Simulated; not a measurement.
# K2SrCl4: the cost of one run

Program: an electronic-structure code. Level of theory: DFT PBE, scalar-relativistic, plane waves, PAW. These are calculated values, not measurements.

## Step 1: Starting point

The structure is trigonal, space group R-3m (No. 166). Conventional cell: a = 5.330 Å, b = 5.330 Å, c = 26.940 Å, α = 90.00°, β = 90.00°, γ = 120.00°. Around K (site symmetry 3m) lie 5 Cl at 3.08 to 3.50 Å. Around Sr (site symmetry -3m) lie 8 Cl at 2.95 to 3.16 Å. Cl (site symmetry 3m) has 1 Sr at 2.95 Å and 4 K at 3.08 to 3.24 Å in its first shell of neighbours. Cl (site symmetry 3m) has 3 Sr at 3.16 Å and 1 K at 3.50 Å in its first shell of neighbours.

Coordinates:

```cif
data_structure
_symmetry_space_group_name_H-M 'P 1'
_symmetry_Int_Tables_number 1
_cell_length_a 9.4926
_cell_length_b 9.4926
_cell_length_c 9.4926
_cell_angle_alpha 32.608
_cell_angle_beta 32.608
_cell_angle_gamma 32.608
_cell_volume 220.91
loop_
_atom_site_label
_atom_site_type_symbol
_atom_site_fract_x
_atom_site_fract_y
_atom_site_fract_z
_atom_site_occupancy
K1 K 0.77013 0.77013 0.77013 1
K2 K 0.22987 0.22987 0.22987 1
Sr1 Sr 0.00000 0.00000 0.00000 1
Cl1 Cl 0.89034 0.89034 0.89034 1
Cl2 Cl 0.10966 0.10966 0.10966 1
Cl3 Cl 0.64040 0.64040 0.64040 1
Cl4 Cl 0.35961 0.35961 0.35961 1
```

This is candidate A: structure listed in a database for this formula (R-3m, No. 166).

(A quick probe on a coarse mesh, which set the mesh and smearing, is not shown.)

## Step 3: Relaxing cell and atoms (candidate A)

input.yaml reads:

```yaml
crystal:
  lattice:
    - [2.6648749609, 1.5385662761, 8.9800519386]
    - [-2.6648749609, 1.5385662761, 8.9800519386]
    - [0.0, -3.0771325521, 8.9800519386]
  atoms:
    - { symbol: K, position: [0.770129, 0.770129, 0.770129] }
    - { symbol: K, position: [0.229871, 0.229871, 0.229871] }
    - { symbol: Sr, position: [0.0, 0.0, 0.0] }
    - { symbol: Cl, position: [0.890338, 0.890338, 0.890338] }
    - { symbol: Cl, position: [0.109662, 0.109662, 0.109662] }
    - { symbol: Cl, position: [0.640395, 0.640395, 0.640395] }
    - { symbol: Cl, position: [0.359605, 0.359605, 0.359605] }
basis:
  ecutwfc: 420
kpoints:
  mp_grid: { grid: [6, 6, 6] }
hamiltonian:
  xc: pbe
scf:
  occupations: { method: gaussian, width: 0.02 }
output:
  forces: true
  stress: true
  eigenvalues: true
  write_density: true
  write_potential: true
  elf: true
  volumetric_format: npy
relax:
  adjacent_minimum: "off"
  f_tol: 0.01
  max_steps: 80
  cell: { stress_tol: 0.05 }
```

On the command line:

```bash
$ dft run input.yaml --threads 1 --pin off --max-ram 2560MiB --backend cpu --events-out ev --progress --plain --runs-dir out
```

**Question.** How long does this run take on 1 thread of Arm Neoverse V1, shared host, and how much memory does it need?

About 61 s, with a peak of 0.53 GiB.
